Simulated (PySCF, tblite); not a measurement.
# C₄H₉BF₃S+: geometry, infrared bands and NMR shifts

Aim: predict the infrared bands and NMR shifts of C₄H₉BF₃S+ (`C[C@@H](B(F)F)[S@+](C)CF`).

Programs: tblite 0.8.0 and PySCF 2.14.0, with density-fitted response routines of our own. Each step states its level of theory. These are calculated values for one molecule in the gas phase, unless marked as measured. Atoms are numbered from 0 throughout.

## 1. Starting geometry

18 atoms, charge 1, multiplicity 1; geometry from: force field or distance geometry start.

Bonds of the start (Å): C0–C1 1.51, C1–B2 1.58, B2–F3 1.48, B2–F4 1.45, C1–S5 1.75, S5–C6 1.76, S5–C7 1.78, C7–F8 1.38, C0–H9 1.14, C0–H10 1.10, C0–H11 1.11, C1–H12 1.11, C6–H13 1.11, C6–H14 1.12, C6–H15 1.12, C7–H16 1.11, C7–H17 1.11.

## 2. Geometry optimisation with GFN2-xTB

What the job is given:

```
{"job": {"kind": "relax", "xc": "GFN2-xTB", "basis": "xTB"}, "charge": 1, "multiplicity": 1}
C     -1.490100    -1.520400    -0.448900
C     -0.918800    -0.126500    -0.488800
B     -1.589500     0.801600     0.600900
F     -2.109200     2.112200     0.152500
F     -1.747700     0.455500     1.999600
S      0.834100    -0.070600    -0.482500
C      1.591900    -0.813500     0.926600
C      1.500100     1.548900    -0.789500
F      1.062900     2.423600     0.177300
H     -2.623200    -1.381200    -0.484600
H     -1.223400    -2.090400     0.455000
H     -1.265900    -2.054000    -1.391300
H     -1.243900     0.291900    -1.465800
H      1.442000    -1.914300     0.949000
H      1.303200    -0.337100     1.902200
H      2.696600    -0.654500     0.861100
H      1.174500     1.868400    -1.799700
H      2.597700     1.466800    -0.684700
```

Launch:

```bash
$ OMP_NUM_THREADS=1 python probes_run.py task.json out
```

One launch serves the whole session: the jobs run in the order shown.

Standard output:

```text
step      E/eV     max force
  0    -854.31716    4.502
  1    -855.39910    2.835
  2    -855.66226    2.948
  3    -855.77581    0.754
  4    -855.81039    0.482
  5    -855.86862    0.450
  6    -855.88319    0.463
  7    -855.91157    0.448
  8    -855.92864    0.452
  9    -855.95725    0.458
 10    -855.98267    0.482
 11    -856.00396    0.365
 12    -856.01925    0.301
 13    -856.03353    0.367
 14    -856.04789    0.295
 15    -856.06213    0.351
 16    -856.07296    0.291
 17    -856.08102    0.264
 18    -856.08795    0.198
 19    -856.09476    0.206
 20    -856.10080    0.209
 21    -856.10550    0.196
 22    -856.10952    0.190
 23    -856.11408    0.185
 24    -856.12036    0.268
 25    -856.12805    0.317
 26    -856.13466    0.291
 27    -856.13882    0.172
 28    -856.14157    0.119
 29    -856.14350    0.107
 30    -856.14481    0.104
 31    -856.14577    0.081
 32    -856.14656    0.080
 33    -856.14730    0.094
 34    -856.14792    0.070
 35    -856.14840    0.052
 36    -856.14885    0.053
 37    -856.14941    0.082
 38    -856.15020    0.110
 39    -856.15119    0.114
 40    -856.15220    0.093
 41    -856.15317    0.071
 42    -856.15410    0.077
 43    -856.15495    0.068
 44    -856.15558    0.056
 45    -856.15600    0.045
 46    -856.15629    0.048
 47    -856.15652    0.046
 48    -856.15668    0.039
 49    -856.15680    0.030
 50    -856.15692    0.033
 51    -856.15707    0.036
 52    -856.15721    0.036
 53    -856.15735    0.031
 54    -856.15750    0.033
 55    -856.15772    0.053
 56    -856.15800    0.054
 57    -856.15823    0.044
 58    -856.15837    0.030
 59    -856.15848    0.028
 60    -856.15860    0.040
 61    -856.15873    0.037
 62    -856.15884    0.026
 63    -856.15893    0.026
 64    -856.15903    0.036
 65    -856.15915    0.039
 66    -856.15927    0.033
 67    -856.15935    0.021
 68    -856.15940    0.023
 69    -856.15946    0.028
 70    -856.15953    0.031
 71    -856.15959    0.021
 72    -856.15963    0.013
 73    -856.15965    0.011
 74    -856.15967    0.014
 75    -856.15969    0.013
 76    -856.15971    0.008
```

The steps of the relaxation: (not every step is listed)

```
step  energy from step 0 (eV)  largest force (eV/Å)
   0                   0.0000                4.5016
   1                  -1.0819                2.8348
   2                  -1.3451                2.9475
   3                  -1.4587                0.7538
   4                  -1.4932                0.4819
   5                  -1.5515                0.4498
   6                  -1.5660                0.4633
   7                  -1.5944                0.4484
   8                  -1.6115                0.4517
  14                  -1.7307                0.2948
  20                  -1.7836                0.2086
  26                  -1.8175                0.2909
  32                  -1.8294                0.0798
  38                  -1.8330                0.1103
  44                  -1.8384                0.0565
  50                  -1.8398                0.0332
  56                  -1.8408                0.0540
  62                  -1.8417                0.0259
  68                  -1.8422                0.0227
  71                  -1.8424                0.0206
  72                  -1.8425                0.0132
  73                  -1.8425                0.0109
  74                  -1.8425                0.0136
  75                  -1.8425                0.0129
  76                  -1.8426                0.0079
```

Close pairs (by a distance rule), those that changed most:

```csv
bond,before (Å),after (Å),change (Å)
B2–F3,1.479,1.297,-0.182
B2–F4,1.450,1.305,-0.145
C1–S5,1.754,1.848,+0.094
S5–C7,1.778,1.849,+0.071
C0–H9,1.142,1.088,-0.054
S5–C6,1.764,1.806,+0.042
C6–H14,1.123,1.086,-0.037
C1–B2,1.581,1.612,+0.031
```

The next job starts from the end point, and lists it.

## 3. Infrared spectrum with GFN2-xTB

What the job is given:

```
{"job": {"kind": "ir", "xc": "GFN2-xTB", "basis": "xTB"}, "charge": 1, "multiplicity": 1}
C     -1.484207    -1.501944    -0.435048
C     -0.884133    -0.104299    -0.603461
B     -1.376393     0.885462     0.569955
F     -2.081645     1.939522     0.297999
F     -1.150165     0.605106     1.824286
S      0.948565    -0.271419    -0.774495
C      1.492387    -0.785619     0.869352
C      1.423984     1.513631    -0.704945
F      0.848002     2.064232     0.382003
H     -2.564887    -1.432050    -0.538446
H     -1.275021    -1.912984     0.548981
H     -1.119524    -2.184190    -1.199428
H     -1.180624     0.289420    -1.579910
H      1.134486    -1.796959     1.040714
H      1.115213    -0.115354     1.636524
H      2.579646    -0.794699     0.869007
H      1.054284     2.017605    -1.602731
H      2.511272     1.590858    -0.612015
```

Standard output:

```text
mode    cm-1     km/mol
  1      40.7      0.81
  2      72.1      0.83
  3      90.9      5.72
  4     129.8      6.31
  5     154.3      2.89
  6     172.6      7.58
  7     177.1      1.52
  8     219.3      3.57
  9     220.3      4.03
 10     229.8      0.90
 11     261.0      0.73
 12     369.1     12.02
 13     412.9     16.36
 14     499.4     13.96
 15     532.4     71.78
 16     623.0     17.62
 17     648.6      2.25
 18     720.8     17.64
 19     754.5     14.12
 20     849.9      3.94
 21     940.5     11.87
 22     949.6     20.90
 23     985.6      9.48
 24    1033.0     14.49
 25    1067.9     29.69
 26    1080.6     70.56
 27    1145.3      4.56
 28    1170.4     24.65
 29    1210.3      3.24
 30    1222.7     66.42
 31    1250.9    247.47
 32    1318.8     23.48
 33    1375.5     24.86
 34    1385.2    283.21
 35    1400.4    103.60
 36    1406.6     27.84
 37    1414.8     20.37
 38    1464.6     12.71
 39    1477.2     23.72
 40    2961.7      8.85
 41    2965.0      1.67
 42    2969.0      4.38
 43    3042.8      2.01
 44    3046.7     10.58
 45    3051.3      3.71
 46    3054.9      8.04
 47    3060.7      4.59
 48    3063.2      8.62
```

Which atoms move in the most intense modes:

```csv
cm⁻¹,km/mol,atoms
532,71.8,B2 67 %
1068,29.7,"C1 27 %, C0 17 %, C7 16 %, F8 12 %"
1081,70.6,"C7 37 %, F8 28 %"
1223,66.4,"H12 53 %, B2 17 %"
1251,247.5,"B2 40 %, C1 19 %, H12 14 %, F4 11 %"
1385,283.2,"B2 54 %, H14 13 %, F3 12 %"
1400,103.6,"H14 36 %, H13 16 %, B2 13 %, H15 12 %"
1407,27.8,"H15 28 %, H13 14 %, H9 14 %"
```

## 4. NMR shieldings: PBE0/pcSseg-1

Same as in step 3 but for these lines:

```diff
@@ -1,2 +1,2 @@
-{"job": {"kind": "ir", "xc": "GFN2-xTB", "basis": "xTB"}, "charge": 1, "multiplicity": 1}
+{"job": {"kind": "nmr", "xc": "PBE0", "basis": "pcSseg-1"}, "charge": 1, "multiplicity": 1}
 C     -1.484207    -1.501944    -0.435048
```

Method: GIAO PBE0/pcSseg-1 NMR shielding, non-relativistic, gas phase.

Standard output:

```text
coarse grid: 15896 points
cycle   1  E = -879.3535417127  dE =  1.317e+00  |g| = 8.138e-01  |ddm| = 3.643e+00
cycle   2  E = -879.2394817174  dE =  1.141e-01  |g| = 1.193e+00  |ddm| = 1.295e+00
cycle   3  E = -879.4752104410  dE = -2.357e-01  |g| = 7.231e-02  |ddm| = 7.493e-01
cycle   4  E = -879.4758221013  dE = -6.117e-04  |g| = 4.110e-02  |ddm| = 7.703e-02
cycle   5  E = -879.4761204736  dE = -2.984e-04  |g| = 7.137e-03  |ddm| = 3.204e-02
cycle   6  E = -879.4761282512  dE = -7.778e-06  |g| = 2.082e-03  |ddm| = 6.101e-03
final grid: 150952 points
cycle   7  E = -879.5472760393  dE = -8.175e-05  |g| = 1.041e-02  |ddm| = 3.213e-02
cycle   8  E = -879.5472657538  dE =  1.029e-05  |g| = 1.252e-02  |ddm| = 1.508e-02
cycle   9  E = -879.5473003013  dE = -3.455e-05  |g| = 8.587e-04  |ddm| = 8.657e-03
cycle  10  E = -879.5473004224  dE = -1.211e-07  |g| = 2.747e-04  |ddm| = 7.695e-04
cycle  11  E = -879.5473004334  dE = -1.102e-08  |g| = 8.389e-05  |ddm| = 1.938e-04
cycle  12  E = -879.5473004347  dE = -1.303e-09  |g| = 2.291e-05  |ddm| = 8.436e-05
cycle  13  E = -879.5473004348  dE = -1.060e-10  |g| = 3.594e-06  |ddm| = 2.072e-05
converged SCF energy = -879.5473004348

GIAO shielding tensors (ppm)
atom      isotropic    diamagn.    paramagn.     s11        s22        s33       span
  0 C      175.447     247.602     -72.155    167.643    168.704    189.993     22.350
  1 C      146.827     260.781    -113.955    120.921    144.104    175.456     54.535
  2 B       77.442     195.523    -118.081     67.899     80.068     84.359     16.460
  3 F      229.788     465.557    -235.769     59.224    278.099    352.041    292.818
  4 F      239.839     469.981    -230.142     72.188    272.339    374.989    302.801
  5 S      369.885    1058.996    -689.111    283.658    328.640    497.357    213.699
  6 C      166.301     255.136     -88.835    149.560    158.904    190.439     40.879
  7 C       92.630     247.193    -154.562     62.829     88.204    126.857     64.028
  8 F      388.620     475.647     -87.027    329.407    364.842    471.612    142.205
  9 H       29.409      27.365       2.044     24.185     26.265     37.777     13.592
 10 H       30.139      30.285      -0.147     25.372     29.249     35.795     10.423
 11 H       29.900      28.954       0.947     24.704     27.495     37.503     12.799
 12 H       28.519      33.259      -4.740     24.387     26.305     34.865     10.478
 13 H       28.547      30.294      -1.747     23.105     26.837     35.699     12.594
 14 H       28.059      31.147      -3.088     22.803     27.779     33.594     10.791
 15 H       28.862      28.843       0.020     23.794     25.032     37.761     13.967
 16 H       25.586      28.575      -2.989     21.083     24.381     31.294     10.212
 17 H       25.687      27.603      -1.916     20.906     24.533     31.621     10.715
```

Wall time 33 s (1 thread of Arm Neoverse V2, shared host); peak memory 1.1 GiB.

Shifts follow as δ = σ(reference) − σ, with reference shieldings (ppm) from runs at the same level and on the same kind of geometry: 1H TMS 31.72, 13C TMS 186.9, 19F CFCl3 170.9, 11B BF3·OEt2 100.1, 33S CS2 504. The references are single molecules in the gas phase, so shifts against H2O, NH3, PH3, H3PO4 or CFCl3 are not on the usual liquid scales and can be off by tens of ppm. Atoms listed in one row are averaged.

```csv
atoms,environment,σ (ppm),δ (ppm)
C7,sp3 CH2 bonded to F and S,92.6,94.3
C1,sp3 CH bonded to B and S,146.8,40.1
C6,methyl carbon bonded to S,166.3,20.6
C0,methyl carbon,175.4,11.5
H16,hydrogen on an sp3 CH2 bonded to F and S,25.59,6.13
H17,hydrogen on an sp3 CH2 bonded to F and S,25.69,6.03
"H13, H14, H15",hydrogen on a methyl carbon bonded to S,28.49,3.23
H12,hydrogen on an sp3 CH bonded to B and S,28.52,3.20
"H9, H10, H11",hydrogen on a methyl carbon,29.82,1.90
B2,"boron bonded to C, 2 F",77.4,22.6
"F3, F4",fluorine bonded to B,234.8,-63.9
F8,fluorine on an sp3 carbon,388.6,-217.7
S5,sulfur bonded to 3 C,370,134
```

The run also stored atomic charges by several schemes (e):

```
 atoms  Mulliken    IAO  Hirshfeld  ESP fit
    C0     -0.25  -0.42      -0.10    -0.39
    C1     -0.63  -0.37      -0.07    -0.11
    B2      0.86   0.73       0.31     0.74
F3, F4     -0.25  -0.28      -0.10    -0.27
    S5      0.27   0.70       0.39     0.22
    C6     -0.37  -0.52      -0.08    -0.40
    C7      0.10  -0.05       0.07    -0.09
    F8     -0.27  -0.25      -0.03    -0.12
```

Mayer bond orders: C0–C1 1.02, C1–B2 0.82, B2–F3 1.18, B2–F4 1.12, C1–S5 0.91, S5–C6 0.93, S5–C7 0.92, C7–F8 0.91.

## 5. Outcome

| quantity | value |
| --- | --- |
| strongest single infrared mode (GFN2-xTB) | 1385 cm⁻¹, 283 km/mol |
| zero-point energy (GFN2-xTB) | 82.5 kcal/mol |
| 13C shifts against TMS (PBE0/pcSseg-1) | 94.3, 40.1, 20.6, 11.5 ppm |
| 1H shifts against TMS (PBE0/pcSseg-1, means over atoms taken as alike) | 6.13, 6.03, 3.23, 3.20, 1.90 ppm |
| 11B shifts against BF3·OEt2 (PBE0/pcSseg-1) | 22.6 ppm |
| 19F shifts against CFCl3 (PBE0/pcSseg-1, means over atoms taken as alike) | -63.9, -217.7 ppm |
| 33S shifts against CS2 (PBE0/pcSseg-1) | 134 ppm |

In words: Over 76 steps the energy fell by 1.843 eV; of the close pairs, B2–F3 changed most, 1.479 to 1.297 Å. No mode is imaginary among the 48: a minimum at this level. The strongest single mode, at 1385 cm⁻¹, moves mainly B2. GFN2-xTB is a fitted tight-binding method: band positions and strengths are rough. Its intensities can rank the bands wrongly. At PBE0/pcSseg-1: Shielding is most anisotropic at F3, F4 (span 298 ppm, paramagnetic term -233 ppm).
